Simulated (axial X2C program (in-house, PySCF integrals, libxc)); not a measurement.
# A two-component session on LvF⁺: properties at the nuclei

Wanted for LvF⁺: properties at the nuclei, at the two-component level.

Method: two-component X2C with atomic mean-field terms, Lv dyall-cv3z, F dyall-av3z; program: an in-house X2C program for linear molecules on PySCF integrals.

All values are calculated.

### 1 The job

Input file task.json:

```json
{
 "zs": [
  116,
  9
 ],
 "q": 1,
 "bas": [
  "dyall-cv3z",
  "dyall-av3z"
 ],
 "r0": 2.39,
 "levels": [
  "PBE0",
  "HF",
  "r2SCAN",
  "BHandHLYP",
  "PBE50"
 ],
 "nst": 3
}
```

Keys: zs atomic numbers; q charge; bas basis sets; r0 starting distance in Å; levels methods (HF also brings MP2); nst determinants followed.

Run with:

```bash
$ python soeom_b.py task.json out
```

Nuclei are Gaussian, cores are contracted, and the Gaunt term is on.

### 2 Expectation values, lowest determinant

R = 2.154 Å. State: Ω = 0 (closed shell).

Output of the PBE0 run:

```text
two-component X2C + atomic mean field  PBE0
basis functions 236  fitting functions 1174  grid points 5081
iter        total energy     max residual
   1     -52225.790870052     1.33e-05
   2     -52225.790870046     2.83e-05
   3     -52225.790870055     1.70e-06
   4     -52225.790870055     7.63e-07
converged
one-electron -70273.55774241  Coulomb 18652.37711416  exact exchange -192.77434360  xc functional -597.28836731  nuclear repulsion 256.48143370  atomic mean-field constant -71.02896460
```

The highest occupied spinor is 76% F p, 19% Lv p, 2% Lv d.

| level | qzz Lv (a.u.) | qzz F (a.u.) |
| --- | --- | --- |
| PBE0 | 22.69 | 1.10 |
| HF | 28.56 | 0.85 |
| r2SCAN | 23.87 | 1.08 |
| BHandHLYP | 24.41 | 1.04 |
| PBE50 | 24.62 | 1.07 |

qzz is the electric field gradient, eQq0 = 234.96 MHz × Q/barn × qzz. The operators were transformed with the bare-nucleus X2C matrices.

### 3 What came out

| quantity | value |
| --- | --- |
| lowest determinant | Ω = 0 (closed shell) |
| qzz Lv (a.u.), PBE0 | 22.69 |
| qzz F (a.u.), PBE0 | 1.10 |

What this shows: The expectation values come from single determinants, which for open shells can mix terms of unlike spin or miss the lowest Ω, so a determinant need not be a state. qzz is the electric field gradient, eQq0 = 234.96 MHz × Q/barn × qzz. The operators were transformed with the bare-nucleus X2C matrices.

Timing: the calculation behind this (2 atoms in its input) took 7 s on one thread of Arm Neoverse N1. The host was shared with other jobs.
